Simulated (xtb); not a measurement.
# CH7FSiSn (SMILES [F][SnH2][CH2][SiH3]): a chain of runs

We compute a geometry optimisation (GFN2-xTB), then the harmonic vibrations, then vibrational wavenumbers (GFN2-xTB) of CH7FSiSn. 

Program for the calculation: xtb 6.7.1 later snapshot.

**1. The molecule**

The species is CH7FSiSn (11 atoms), meant as a singlet with charge 0. As SMILES, `[F][SnH2][CH2][SiH3]`. Geometry: a GFN2-xTB relaxation, a rough one for these elements and not checked as a minimum. This is one conformer, not always the lowest. The run starts from this shape.

Bond lengths: F1–Sn2 1.956 Å, Sn2–C3 2.164 Å, C3–Si4 1.907 Å, Sn2–H5 1.698 Å, Sn2–H6 1.706 Å, C3–H7 1.087 Å, C3–H8 1.088 Å, Si4–H9 1.457 Å, Si4–H10 1.465 Å, Si4–H11 1.465 Å. Some angles: F1–Sn2–C3 103.6°, Sn2–C3–Si4 114.1°, F1–Sn2–H5 100.6°, F1–Sn2–H6 100.6°, C3–Sn2–H5 119.6°, C3–Sn2–H6 119.0°, Sn2–C3–H7 107.4°, Sn2–C3–H8 105.7°, Si4–C3–H7 111.0°, Si4–C3–H8 110.7°.

**2. A geometry optimisation at GFN2-xTB (run 1)**

.CHRG reads:

```
0
```

.UHF reads:

```
0
```

start.xyz reads:

```xyz
11
CH7FSiSn
F     -1.97479     1.66589     0.25773
Sn    -0.03443     1.64547     0.50121
C      0.43861    -0.46242     0.63340
Si    -0.03404    -1.46446    -0.91874
H      0.45943     2.53313    -0.85963
H      0.11664     2.61717     1.89556
H      1.50194    -0.54516     0.84251
H     -0.09833    -0.83003     1.50590
H     -1.47541    -1.41823    -1.12303
H      0.68481    -0.90519    -2.06620
H      0.41558    -2.83615    -0.66869
```

Run with:

```bash
$ xtb start.xyz -o vtight > out.txt 2> xtb.err
```

Standard output:

```text
* xtb version 6.7.1
   ID    Z sym.   atoms
    1    9 F      1
    2   50 Sn     2
    3    6 C      3
    4   14 Si     4
    5    1 H      5-11

           -------------------------------------------------
          |                Calculation Setup                |
           -------------------------------------------------

          program call               : xtb start.xyz -o vtight
          coordinate file            : start.xyz
          omp threads                :                     1

           -------------------------------------------------
          |                 G F N 2 - x T B                 |
           -------------------------------------------------

      * Hamiltonian:
        H0-scaling (s, p, d)           1.850000    2.230000    2.230000
        zeta-weighting                 0.500000
      * Dispersion:
        s8                             2.700000
        a1                             0.520000
        a2                             5.000000
        s9                             5.000000
      * Repulsion:
        kExp                           1.500000    1.000000
        rExp                           1.000000
      * Coulomb:
        alpha                          2.000000
        third order                    shell-resolved
        anisotropic                    true
        a3                             3.000000
        a5                             4.000000
        cn-shift                       1.200000
        cn-exp                         4.000000
        max-rad                        5.000000

          ...................................................
          :                      SETUP                      :
          :.................................................:
          :  # basis functions                  35          :
          :  # atomic orbitals                  33          :
          :  # shells                           17          :
          :  # electrons                        26          :
          :  max. iterations                   250          :
          :  Hamiltonian                  GFN2-xTB          :
          :  restarted?                      false          :
          :  GBSA solvation                  false          :
          :  PC potential                    false          :
          :  electronic temp.          300.0000000     K    :
          :  accuracy                    1.0000000          :
          :  -> integral cutoff          0.2500000E+02      :
          :  -> integral neglect         0.1000000E-07      :
          :  -> SCF convergence          0.1000000E-05 Eh   :
          :  -> wf. convergence          0.1000000E-03 e    :
          :  Broyden damping             0.4000000          :
          :  net charge                          0          :
          :  unpaired electrons                  0          :
          ...................................................

 iter      E             dE          RMSdq      gap      omega  full diag
   1    -13.9852615 -0.139853E+02  0.107E+01    4.16       0.0  T
   2    -14.0192340 -0.339725E-01  0.158E+01    4.53       1.0  T
   3    -14.3209211 -0.301687E+00  0.685E+00    5.07       1.0  T
[... 10 lines of this table left out ...]
  14    -14.3445710 -0.197449E-09  0.127E-04    4.95     237.9  T

   *** convergence criteria satisfied after 14 iterations ***

         #    Occupation            Energy/Eh            Energy/eV
      -------------------------------------------------------------
         1        2.0000           -0.8155526             -22.1923
       ...           ...                  ...                  ...
         7        2.0000           -0.4586040             -12.4793
         8        2.0000           -0.4550753             -12.3832
         9        2.0000           -0.4454686             -12.1218
[... 8 lines of this table left out ...]
        18                         -0.1461490              -3.9769
       ...                                ...                  ...
        33                          0.7877643              21.4362
      -------------------------------------------------------------
                  HL-Gap            0.1820226 Eh            4.9531 eV
             Fermi-level           -0.3278139 Eh           -8.9203 eV

 SCC (total)                   0 d,  0 h,  0 min,  0.007 sec
 SCC setup                      ...        0 min,  0.000 sec (  1.234%)
 Dispersion                     ...        0 min,  0.000 sec (  0.781%)
 classical contributions        ...        0 min,  0.000 sec (  0.140%)
 integral evaluation            ...        0 min,  0.001 sec ( 11.898%)
 iterations                     ...        0 min,  0.004 sec ( 63.127%)
 molecular gradient             ...        0 min,  0.001 sec ( 21.582%)
 printout                       ...        0 min,  0.000 sec (  1.019%)

[... 3 lines left out ...]
         :: total energy             -14.259685716713 Eh    ::
[... 32 lines left out ...]
          :   energy convergence         0.1000000E-06 Eh   :
          :   grad. convergence          0.2000000E-03 Eh/α :
[... 26 lines left out ...]
 * total energy  :   -14.2596857 Eh     change       -0.8725465E-11 Eh
[... 16 lines left out ...]
 * total energy  :   -14.2596864 Eh     change       -0.6484716E-06 Eh
[... 17 lines left out ...]
 * total energy  :   -14.2596872 Eh     change       -0.7955728E-06 Eh
[... 18 lines left out ...]
 * total energy  :   -14.2596882 Eh     change       -0.1041624E-05 Eh
[... 17 lines left out ...]
 * total energy  :   -14.2596892 Eh     change       -0.9917283E-06 Eh
[... 17 lines left out ...]
 * total energy  :   -14.2596903 Eh     change       -0.1137626E-05 Eh
[... 17 lines left out ...]
 * total energy  :   -14.2596915 Eh     change       -0.1170763E-05 Eh
[... 17 lines left out ...]
 * total energy  :   -14.2596920 Eh     change       -0.5133365E-06 Eh
[... 18 lines left out ...]
 * total energy  :   -14.2596924 Eh     change       -0.3353283E-06 Eh
[... 18 lines left out ...]
 * total energy  :   -14.2596925 Eh     change       -0.1906127E-06 Eh
[... 16 lines left out ...]
 * total energy  :   -14.2596927 Eh     change       -0.1654246E-06 Eh
[... 16 lines left out ...]
 * total energy  :   -14.2596928 Eh     change       -0.8639640E-07 Eh
[... 4 lines left out ...]
   *** GEOMETRY OPTIMIZATION CONVERGED AFTER 12 ITERATIONS ***
[... 2 lines left out ...]
 total energy gain   :        -0.0000071 Eh       -0.0044 kcal/mol
[... 15 lines left out ...]
 final structure:
[... 38 lines left out ...]
          |                Final Singlepoint                |
[... 18 lines left out ...]
          :  -> SCF convergence          0.1000000E-05 Eh   :
          :  -> wf. convergence          0.1000000E-03 e    :
[... 10 lines left out ...]
   *** convergence criteria satisfied after 3 iterations ***
[... 16 lines left out ...]
 SCC (total)                   0 d,  0 h,  0 min,  0.004 sec
 SCC setup                      ...        0 min,  0.000 sec (  1.439%)
 Dispersion                     ...        0 min,  0.000 sec (  0.761%)
 classical contributions        ...        0 min,  0.000 sec (  0.248%)
 integral evaluation            ...        0 min,  0.001 sec ( 20.481%)
 iterations                     ...        0 min,  0.001 sec ( 34.323%)
 molecular gradient             ...        0 min,  0.001 sec ( 39.057%)
 printout                       ...        0 min,  0.000 sec (  3.276%)

         :::::::::::::::::::::::::::::::::::::::::::::::::::::
         ::                     SUMMARY                     ::
         :::::::::::::::::::::::::::::::::::::::::::::::::::::
         :: total energy             -14.259692793612 Eh    ::
         :: gradient norm              0.000040691754 Eh/a0 ::
         :: HOMO-LUMO gap              4.957703676076 eV    ::
         ::.................................................::
         :: SCC energy               -14.344504127353 Eh    ::
         :: -> isotropic ES            0.034077198023 Eh    ::
         :: -> anisotropic ES          0.003070626672 Eh    ::
         :: -> anisotropic XC          0.002903835010 Eh    ::
         :: -> dispersion             -0.006697687111 Eh    ::
         :: repulsion energy           0.084811333741 Eh    ::
         :: add. restraining           0.000000000000 Eh    ::
         :: total charge              -0.000000000000 e     ::
         :::::::::::::::::::::::::::::::::::::::::::::::::::::

           -------------------------------------------------
          |                Property Printout                |
           -------------------------------------------------

    * Orbital Energies and Occupations

         #    Occupation            Energy/Eh            Energy/eV
      -------------------------------------------------------------
         1        2.0000           -0.8156075             -22.1938
         2        2.0000           -0.7376129             -20.0715
         3        2.0000           -0.7179314             -19.5359
[... 20 lines of this table left out ...]
        24                         -0.0165874              -0.4514
       ...                                ...                  ...
        33                          0.7875547              21.4305
      -------------------------------------------------------------
                  HL-Gap            0.1821923 Eh            4.9577 eV
             Fermi-level           -0.3277192 Eh           -8.9177 eV

     #   Z          covCN         q      C6AA      α(0)
     1   9          0.707    -0.344    12.843     4.232
     2  50          3.549     0.261   322.612    32.837
     3   6          3.601    -0.181    24.703     7.188
[... 7 lines of this table left out ...]
    11   1          0.918    -0.097     5.444     3.649

 Mol. C6AA /au·bohr⁶  :       2448.461127
 Mol. C8AA /au·bohr⁸  :     137726.904404
 Mol. α(0) /au        :         84.317519

Wiberg/Mayer (AO) data.
largest (>0.10) Wiberg bond orders for each atom

 ---------------------------------------------------------------------------
     #   Z sym  total        # sym  WBO       # sym  WBO       # sym  WBO
 ---------------------------------------------------------------------------
     1   9      1.100 --     2      0.904
     2  50      2.981 --     1      0.904     3      0.680     5      0.676
                             6      0.673
     3   6      3.954 --     7      0.981     8      0.971     4      0.883
                             2      0.680     5      0.146     6      0.142
     4  14      3.598 --     9      0.903    10      0.898    11      0.891
                             3      0.883
     5   1      0.999 --     2      0.676     3      0.146     6      0.110
     6   1      0.996 --     2      0.673     3      0.142     5      0.110
     7   1      0.999 --     3      0.981
     8   1      0.998 --     3      0.971
     9   1      0.995 --     4      0.903
    10   1      0.991 --     4      0.898
    11   1      0.986 --     4      0.891
 ---------------------------------------------------------------------------

Topologies differ in total number of bonds
Writing topology from bond orders to xtbtopo.mol

molecular dipole:
                 x           y           z       tot (Debye)
 q only:        1.171      -0.645      -0.156
   full:        1.466      -0.824       0.091       4.281
molecular quadrupole (traceless):
                xx          xy          yy          xz          yz          zz
 q only:       -4.835       6.234       1.795       1.198       0.921       3.040
  q+dip:       -3.858       7.670      -1.202       1.407      -1.204       5.059
   full:       -4.352       7.300      -0.418       1.664      -0.407       4.769

           -------------------------------------------------
          |                Geometry Summary                 |
           -------------------------------------------------

      molecular mass/u    :      184.8603356
   center of mass at/Å    :       -0.1968181       0.9673962       0.2494778
  moments of inertia/u·Å² :        0.9329464E+02   0.3515539E+03   0.4078191E+03
rotational constants/cm⁻¹ :        0.1806924E+00   0.4795177E-01   0.4133606E-01

 * 9 selected distances

     #   Z          #   Z                                           value/Å
     2  50          3   6                                         2.1642279 (max)
     3   6          4  14                                         1.9068448
     2  50          5   1                                         1.6981787
     2  50          6   1                                         1.7055367
     3   6          7   1                                         1.0872267 (min)
     3   6          8   1                                         1.0886194
     4  14          9   1                                         1.4569152
     4  14         10   1                                         1.4648171
     4  14         11   1                                         1.4650730

 * 5 distinct bonds (by element types)

   Z      Z             #   av. dist./Å        max./Å        min./Å
   1 H    6 C           2     1.0879231     1.0886194     1.0872267
   1 H   14 Si          3     1.4622684     1.4650730     1.4569152
   6 C   14 Si          1     1.9068448     1.9068448     1.9068448
   1 H   50 Sn          2     1.7018577     1.7055367     1.6981787
   6 C   50 Sn          1     2.1642279     2.1642279     2.1642279

optimized geometry written to: xtbopt.xyz

           -------------------------------------------------
          | TOTAL ENERGY              -14.259692793612 Eh   |
          | GRADIENT NORM               0.000040691754 Eh/α |
          | HOMO-LUMO GAP               4.957703676076 eV   |
           -------------------------------------------------

------------------------------------------------------------------------
------------------------------------------------------------------------
 total:
 * wall-time:     0 d,  0 h,  0 min,  0.073 sec
 *  cpu-time:     0 d,  0 h,  0 min,  0.073 sec
 * ratio c/w:     1.000 speedup
 SCF:
 * wall-time:     0 d,  0 h,  0 min,  0.007 sec
 *  cpu-time:     0 d,  0 h,  0 min,  0.007 sec
 * ratio c/w:     1.000 speedup
 ANC optimizer:
 * wall-time:     0 d,  0 h,  0 min,  0.058 sec
 *  cpu-time:     0 d,  0 h,  0 min,  0.058 sec
 * ratio c/w:     1.000 speedup
```

Standard error:

```text
normal termination of xtb
```

Run time: 0.087 s. Hardware: 1 thread of Arm Neoverse V1, shared host.

Steps, from the record of the run:

| step | energy from the first frame kept (eV) |
| --- | --- |
| 0 | 0.0000 |
| 1 | 0.0000 |
| 2 | 0.0000 |
| 3 | -0.0001 |
| 4 | -0.0001 |
| 5 | -0.0001 |
| 6 | -0.0002 |
| 7 | -0.0002 |
| 8 | -0.0002 |
| 9 | -0.0002 |
| 10 | -0.0002 |
| 11 | -0.0002 |

After the run. Bond lengths: F1–Sn2 1.956 Å, Sn2–C3 2.164 Å, C3–Si4 1.907 Å, Sn2–H5 1.698 Å, Sn2–H6 1.706 Å, C3–H7 1.087 Å, C3–H8 1.089 Å, Si4–H9 1.457 Å, Si4–H10 1.465 Å, Si4–H11 1.465 Å. Some angles: F1–Sn2–C3 103.5°, Sn2–C3–Si4 114.2°, F1–Sn2–H5 100.6°, F1–Sn2–H6 100.6°, C3–Sn2–H5 119.8°, C3–Sn2–H6 118.8°, Sn2–C3–H7 107.4°, Sn2–C3–H8 105.6°, Si4–C3–H7 111.0°, Si4–C3–H8 110.6°.

(Part 1 of 2 ends here.)
